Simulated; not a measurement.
# Zr2MnN3: one candidate structure, part 2 of 3

Where does Zr2MnN3 go from the start given, ScCo3B2 type (P6/mmm, No. 191)?

DFT PBE, scalar-relativistic, plane waves, PAW.

## Step 4: Full relaxation

input.yaml

```yaml
crystal:
  lattice:
    - [5.7160953719, 0.0, 0.0]
    - [-2.858047686, 4.9502838025, 0.0]
    - [0.0, 0.0, 2.9348925462]
  atoms:
    - { symbol: Zr, position: [0.3333333333, 0.6666666667, 0.0] }
    - { symbol: Zr, position: [0.6666666667, 0.3333333333, 0.0] }
    - { symbol: Mn, position: [0.0, 0.0, 0.0], spin: 4.57 }
    - { symbol: "N", position: [0.5, 0.0, 0.5] }
    - { symbol: "N", position: [0.5, 0.5, 0.5] }
    - { symbol: "N", position: [0.0, 0.5, 0.5] }
basis:
  ecutwfc: 420
kpoints:
  mp_grid: { grid: [12, 12, 12] }
hamiltonian:
  xc: pbe
scf:
  occupations: { method: gaussian, width: 0.1 }
output:
  forces: true
  stress: true
  eigenvalues: true
  populations: true
magnetization:
  spin_polarized: true
relax:
  adjacent_minimum: "off"
  f_tol: 0.01
  max_steps: 80
  cell: { stress_tol: 0.05 }
```

On the command line:

```sh
> dft run input.yaml --threads 1 --pin off --max-ram 2560MiB --backend cpu --events-out ev --progress --plain --runs-dir out
```

Standard output:

```text
Warning: RAYON_NUM_THREADS=1 ignored (pool sized by the plan → 1); use --threads N
Engine: dft, aarch64-unknown-linux-gnu
Pseudopotentials: kind: paw
Pseudopotential: Zr, paw, valence charge 12, recommended cutoff 420 eV (normal), Zr.paw
Pseudopotential: Mn, paw, valence charge 15, recommended cutoff 420 eV (normal), Mn.paw
Pseudopotential: N, paw, valence charge 5, recommended cutoff 420 eV (normal), N.paw
Functional definition: PBE
  parameter kappa = 0.804
  parameter beta = 0.06672455060314922
  exchange = pbe_x(kappa = kappa, mu = beta*pi^2/3)
  correlation = pbe_c(beta = beta)
Crystal: 6 atoms, lattice volume = 83.047 Å³
Basis set: ecut = 420 eV, 1629 PW (Γ), exchange–correlation on 80×80×40 points (8 copies of the dense FFT grid, shifted against one another)
Bands: 36, of which v1, the nominal top of the filled ones, is band 27 counted from 1 (26 counted from 0)
Symmetry: 24 space group operations
Space group: P6/mmm (ITA 191), of the structure as read, at distance tolerance 4.4e-5 Å
Magnetic group: BNS 191.233 (UNI 1463), of the structure as read, at distance tolerance 4.4e-5 Å
k-points: 133 of 1728
Non-local potential: Zr, projectors of the file, l = 0: 3, l = 1: 2, l = 2: 2, l = 3: 2
Non-local potential: Mn, projectors of the file, l = 0: 3, l = 1: 2, l = 2: 3, l = 3: 1
Non-local potential: N, projectors of the file, l = 0: 2, l = 1: 2, l = 2: 1
PAW form: soft (Blöchl's): semilocal exchange-correlation on the pseudo side does not see the compensation charge
PAW one-centre angular grid: Zr, 590 points (default); XC on 64 Gauss nodes
PAW one-centre angular grid: Mn, 590 points (default); XC on 64 Gauss nodes
PAW one-centre angular grid: N, 110 points (default); XC on 64 Gauss nodes
Initial density: superposition of atomic densities (chi_scale 0.1, normalization cell, long waves kept (reshape's long-wave potential 0.04 eV rms))
Starting moments: Σ|m| = 4.57 μB on 1 of 6 sites
Initial wavefunctions: pseudopotential atomic-orbital guess
Functional: x = pbe(κ = 0.804, μ = 0.2195149727645171), c = pbe(β = 0.06672455060314922)
SCF iter   1: F=—  HF=-13423.603133 eV  |F-HF|=—  |Δ(HF+E_count)|=         —  Δρ=4.41e-2 (↑4.41e-2 ↓3.22e-2)  dr2=5.45e0  dr2_m=1.24e-1  M=4.662 μB ∫|m|=4.711 μB  β_m=0.30  ethr=3.10e-3  ⟨swp⟩=4.9  Hψ=31293  notcnv=0
Mixer restart at iter 1: flushing history
preconditioner: auto → Kerker (q_TF=auto, 2.539 Å⁻¹)  [metal: Δε(μ)=0.002 eV  Ē_g=8.213 eV  σ=0.100 eV  W_gap=0.01  n_scr=32 (ndim 8)  ℏωp=22.3 eV  f_vac=0.000  D(μ)=1.76/eV (n_scr^D=6)]
spin=Collinear: Kerker preconditioning applied to the charge; magnetization (m = ρ↑ − ρ↓) channel mixes plain (no charge-response kernel on spin).
SCF iter   2: F=—  HF=-13422.938933 eV  |F-HF|=—  |Δ(HF+E_count)|=   6.64e-1  Δρ=2.41e-2 (↑2.41e-2 ↓2.14e-2)  dr2=2.07e0  dr2_m=2.77e-2  M=4.620 μB ∫|m|=4.684 μB  β_m=0.47  ethr=3.10e-3  ⟨swp⟩=2.3  Hψ=16425  notcnv=0  defer=838
SCF iter   3: F=—  HF=-13422.681280 eV  |F-HF|=—  |Δ(HF+E_count)|=   2.58e-1  Δρ=1.24e-2 (↑9.46e-3 ↓1.24e-2)  dr2=4.11e-1  dr2_m=1.58e-2  M=4.566 μB ∫|m|=4.643 μB  β_m=0.73  ethr=3.10e-3  ⟨swp⟩=2.2  Hψ=14487  notcnv=0  defer=866
SCF iter   4: F=—  HF=-13422.638740 eV  |F-HF|=—  |Δ(HF+E_count)|=   4.25e-2  Δρ=5.24e-3 (↑5.24e-3 ↓1.95e-3)  dr2=1.84e-2  dr2_m=6.51e-3  M=4.548 μB ∫|m|=4.640 μB  β_m=0.87  ethr=7.61e-4  ⟨swp⟩=2.4  Hψ=16914  notcnv=0  defer=854
SCF iter   5: F=—  HF=-13422.643246 eV  |F-HF|=—  |Δ(HF+E_count)|=         —  Δρ=3.63e-3 (↑2.38e-3 ↓3.63e-3)  dr2=2.94e-2  dr2_m=5.29e-4  M=4.537 μB ∫|m|=4.637 μB  β_m=0.87  ethr=3.40e-5  ⟨swp⟩=2.0  Hψ=18699  notcnv=0  defer=845
Mixer restart at iter 5: flushing history
SCF iter   6: F=—  HF=-13422.647073 eV  |F-HF|=—  |Δ(HF+E_count)|=   3.83e-3  Δρ=4.22e-3 (↑4.22e-3 ↓3.02e-3)  dr2=3.63e-2  dr2_m=5.49e-4  M=4.553 μB ∫|m|=4.654 μB  β_m=0.56  ethr=3.40e-5  ⟨swp⟩=2.0  Hψ=18660  notcnv=0  defer=842
SCF iter   7: F=—  HF=-13422.639742 eV  |F-HF|=—  |Δ(HF+E_count)|=   7.33e-3  Δρ=7.80e-4 (↑7.80e-4 ↓3.16e-4)  dr2=6.17e-4  dr2_m=8.76e-5  M=4.548 μB ∫|m|=4.650 μB  β_m=0.82  ethr=3.40e-5  ⟨swp⟩=2.0  Hψ=18732  notcnv=0  defer=841
SCF iter   8: F=—  HF=-13422.639732 eV  |F-HF|=—  |Δ(HF+E_count)|=   9.85e-6  Δρ=1.14e-4 (↑1.14e-4 ↓1.06e-4)  dr2=3.03e-5  dr2_m=1.48e-6  M=4.549 μB ∫|m|=4.655 μB  β_m=0.80  ethr=1.14e-6  ⟨swp⟩=2.5  Hψ=16219  notcnv=0  defer=842
SCF iter   9: F=—  HF=-13422.639702 eV  |F-HF|=—  |Δ(HF+E_count)|=   2.94e-5  Δρ=7.09e-5 (↑5.22e-5 ↓7.09e-5)  dr2=1.26e-5  dr2_m=1.16e-6  M=4.549 μB ∫|m|=4.656 μB  β_m=0.81  ethr=5.61e-8  ⟨swp⟩=2.0  Hψ=15975  notcnv=0  defer=843
SCF iter  10: F=—  HF=-13422.639702 eV  |F-HF|=—  |Δ(HF+E_count)|=   5.46e-8  Δρ=4.35e-5 (↑1.75e-5 ↓4.35e-5)  dr2=4.63e-6  dr2_m=2.17e-7  M=4.549 μB ∫|m|=4.656 μB  β_m=0.90  ethr=2.33e-8  ⟨swp⟩=2.0  Hψ=12614  notcnv=0  defer=843
SCF iter  11: F=—  HF=-13422.639702 eV  |F-HF|=—  |Δ(HF+E_count)|=   6.91e-7  Δρ=1.81e-5 (↑1.01e-5 ↓1.81e-5)  dr2=4.26e-7  dr2_m=2.97e-8  M=4.549 μB ∫|m|=4.656 μB  β_m=0.95  ethr=8.58e-9  ⟨swp⟩=1.8  Hψ=12267  notcnv=0  defer=843
SCF iter  12: F=—  HF=-13422.639702 eV  |F-HF|=—  |Δ(HF+E_count)|=   1.81e-7  Δρ=3.52e-6 (↑2.47e-6 ↓3.52e-6)  dr2=1.91e-8  dr2_m=1.58e-9  M=4.549 μB ∫|m|=4.656 μB  β_m=0.97  ethr=7.89e-10  ⟨swp⟩=1.9  Hψ=12781  notcnv=0  defer=843
SCF iter  13: F=-13422.639702 eV  HF=-13422.639702 eV  |F-HF|=7.86e-10  |Δ(HF+E_count)|=   6.16e-9  Δρ=5.95e-7 (↑5.95e-7 ↓2.93e-7)  dr2=1.05e-9  dr2_m=5.39e-11  M=4.549 μB ∫|m|=4.656 μB  ethr=3.53e-11  ⟨swp⟩=7.3  Hψ=36945  notcnv=0
SCF 1 converged in 13 iterations: F = -13422.639702 eV  dr2 = 1.05e-9
relax step   1: F+E_penalty+E_count = -13422.63970194 eV  Δ(F+E_penalty+E_count) = +0.000e0 eV  max|allowed force component| = 1.156e-17 eV/Å  Δτ_max = 0.0000 Å  P = +0.011 GPa  Ω = 83.047 Å³  (13 SCF iters, dr2 threshold 1.00e-7 eV, accepted)
[... 16 lines left out ...]
relax step   2: F+E_penalty+E_count = -13422.63864251 eV  Δ(F+E_penalty+E_count) = +1.059e-3 eV  max|allowed force component| = 5.204e-18 eV/Å  Δτ_max = 0.0000 Å  P = -0.031 GPa  Ω = 82.891 Å³  energy of the carried Pulay correction = +3.316e-4 eV  (7 SCF iters, dr2 threshold 6.00e-7 eV, rejected (line search))
[... 16 lines left out ...]
relax step   3: F+E_penalty+E_count = -13422.64005732 eV  Δ(F+E_penalty+E_count) = -3.554e-4 eV  max|allowed force component| = 1.793e-17 eV/Å  Δτ_max = 0.0000 Å  P = -0.002 GPa  Ω = 83.002 Å³  energy of the carried Pulay correction = +9.394e-5 eV  (11 SCF iters, accepted)
[... 11 lines left out ...]
relax step   4: F+E_penalty+E_count = -13422.63997056 eV  Δ(F+E_penalty+E_count) = +8.675e-5 eV  max|allowed force component| = 1.908e-17 eV/Å  Δτ_max = 0.0000 Å  P = -0.003 GPa  Ω = 83.002 Å³  stress off target by 5.55e-3 GPa  SCF on the basis re-selected at this cell (its energy is not comparable with the rows above)  (6 SCF iters)
basis re-selected at this cell: Δ(F+E_penalty+E_count) = +8.675e-5 eV, ΔP = -0.001 GPa vs the last step (what re-selecting the basis moved, of the pressure what is left beyond the Pulay correction that the steps carried, after the strain that the cell walked since its last selection, with what the two solves' SCF thresholds leave and, on support functions, any second-order correction that the steps lacked; it is no measure of the basis error at this ecutwfc). This SCF's stress stands 5.55e-3 GPa from its target on what of the cell is left free (relax.cell.stress_tol is 5.00e-2 GPa) and its largest allowed force component is 1.91e-17 eV/Å (relax.f_tol is 1.00e-2 eV/Å): within both
SCF converged after 6 iterations
Magnetization: 4.5479 μB (29.2740 up, 24.7260 down)
Absolute magnetization: 4.6557 μB (∫|ρ↑−ρ↓|, with the PAW one-centre terms)
Spin contamination: 0.0829 ħ² per cell (⟨S²⟩ above its minimum at these occupations)
Per-site moments (μB) at R_I (Å): [(-0.012665884997804203, 0.9109210756872449), (-0.012665884997804105, 0.9109210756872449), (4.157145296331337, 1.212009507243647), (0.0766428802806498, 0.9109210756872451), (0.07664288028064972, 0.9109210756872449), (0.07664288028064971, 0.9109210756872449)]
Free energy (F): -13422.639971 eV
Harris-Foulkes:  -13422.639971 eV  (|F-HF|=3.27e-11)
Internal energy: -13422.632736 eV  (E = F + TS)
E sigma→0 (E₀):  -13422.636353 eV
Entropy (-TS):   -0.007234 eV (-1.206 meV/atom)
Fermi energy:    12.399702 eV
--- Per-component energies (eV) ---
  E_band       = -440.245404
  E_kinetic    = 1359.918920
  E_local      = -3976.172180  (includes V_loc(G=0)·N_el)
  E_nonlocal   = 544.986080
  E_hartree    = 1456.272297
  E_xc         = -616.454606
  E_vxc        = -755.224645  (∫ρ·V_xc dr)
  E_paw        = -7595.288741  (= ΣΔE_a)
  E_vpaw       = -526.298286  (= ΣTr[D̂ρ^β])
  E_aug_tail   = 0.000319  (compensation charges beyond the density's cutoff)
  E_ewald      = -4595.894825
  E_smearing   = -0.007234  (= −TS)
  E_closure    = 0.000000  (closes the sum)
  Σ components = -13422.639971   (vs F -13422.639971, Δ=0.00e0)
--- Forces (eV/Å), atoms counted from 1 ---
  atom   1  Zr     0.00000000     0.00000000    -0.00000000
  atom   2  Zr    -0.00000000    -0.00000000     0.00000000
  atom   3  Mn     0.00000000     0.00000000     0.00000000
  atom   4  N      0.00000000     0.00000000     0.00000000
  atom   5  N      0.00000000    -0.00000000     0.00000000
  atom   6  N      0.00000000     0.00000000     0.00000000
  max |Σ_I F_I| component: 3.47e-18 eV/Å
--- Stress (GPa, compression-positive) ---
       -0.005552      -0.000000       0.000000
       -0.000000      -0.005552       0.000000
        0.000000       0.000000       0.001426
  P = ⅓ Tr σ = -0.0032 GPa (-0.032 kbar)
--- Band table (eV; the first three rows and the last of 266) ---
  k-point 0 ↑: bands = ["-69.2715", "-38.1673", "-38.1673", "-37.7318", "-35.9842", "-35.9207", "-14.4345", "-14.4345", "-13.9854", "-13.9854", "-13.4926", "-13.3832", "-2.1528", "-0.2032", "-0.2032", "6.4734", "7.9366", "7.9366", "8.8193", "9.3105", "9.3105", "9.4588", "9.6511", "9.6511", "9.9530", "9.9530", "11.2148", "11.2148", "11.7980", "11.8307", "12.7784", "15.1710", "15.1710", "16.4048", "16.5807", "16.5807"]
[... 3 lines left out ...]
--- Relaxed structure (3 steps of the walk, 2 accepted, 1 SCFs on fresh bases) ---
  F+E_penalty+E_count = -13422.63997056 eV   max|allowed force component| = 1.908e-17 eV/Å   (the final SCF, on the basis selected at the relaxed cell)
  cell:  # Å, volume = 83.0025 Å³
    - [5.71135531835191, 2.884361387697297e-11, 1.602591264763836e-31]
    - [-2.8556776592009343, 4.946178795717693, 2.742035709395149e-20]
    - [1.835381893828703e-34, 1.6256805641852416e-20, 2.9382048660452047]
  atoms:
    - { symbol: Zr, position: [0.3333333333333333, 0.6666666666666667, 1.128474576789396e-35] }
    - { symbol: Zr, position: [0.6666666666666669, 0.3333333333333334, -9.027796614315168e-36] }
    - { symbol: Mn, position: [4.7272330365749845e-37, 9.034033463280444e-37, -5.562830724152435e-41] }
    - { symbol: N, position: [0.5000000000000001, 5.92935832302114e-28, 0.5000000000000001] }
    - { symbol: N, position: [0.5, 0.5000000000000001, 0.5000000000000001] }
    - { symbol: N, position: [-8.21685098404771e-22, 0.5, 0.5000000000000001] }
--- Löwdin populations: 6 sites ---
  site symbol       q [e]    m [muB]
     0     Zr     11.1364    -0.0278
     1     Zr     11.1364    -0.0278
     2     Mn     14.2349     4.3334
     3      N      5.7387     0.0880
     4      N      5.7387     0.0880
     5      N      5.7387     0.0880
  spilling = 0.005117 (of n_electrons = 54.000000)
```

Run time: 4.1 min. Hardware: 1 thread of Arm Neoverse V1, shared host; peak memory 0.81 GiB.

The steps of the relaxation:

```
step  energy from step 1 (eV/cell)  largest force component (eV/Å)  pressure (GPa)  volume (Å³)
   1                        0.0000                          0.0000            0.01        83.05
   2                        0.0011                          0.0000           -0.03        82.89
   3                       -0.0004                          0.0000            0.00        83.00
   4                       -0.0003                          0.0000            0.00        83.00
```

Step 1 is the start. Step 4 repeats the geometry before it on a plane-wave basis chosen anew for that cell, so its energy need not be comparable with the rows above. Step 2 was tried and not accepted.

|  | before | after | change |
| --- | --- | --- | --- |
| a (Å) | 5.716 | 5.711 | -0.1 % |
| b (Å) | 5.716 | 5.711 | -0.1 % |
| c (Å) | 2.935 | 2.938 | +0.1 % |
| volume (Å³/atom) | 13.84 | 13.83 | -0.1 % |
| shortest distance (Å) | 2.208 | 2.208 | 0.0 % |
| space group (0.01 Å) | P6/mmm | P6/mmm | same |

Forces and stress were held to the start's 24 operations: a distortion of lower symmetry was not tested.

Per atom:

```tsv
atom	moment in the atom's sphere (μB)	Löwdin electrons
Zr1	-0.01	11.14
Zr2	-0.01	11.14
Mn3	4.16	14.24
N4	0.08	5.74
N5	0.08	5.74
N6	0.08	5.74
```

The Löwdin counts miss 0.28 of the 54 electrons, which the atomic orbitals do not span, so they are no charges.

[end of part 2 of 3]
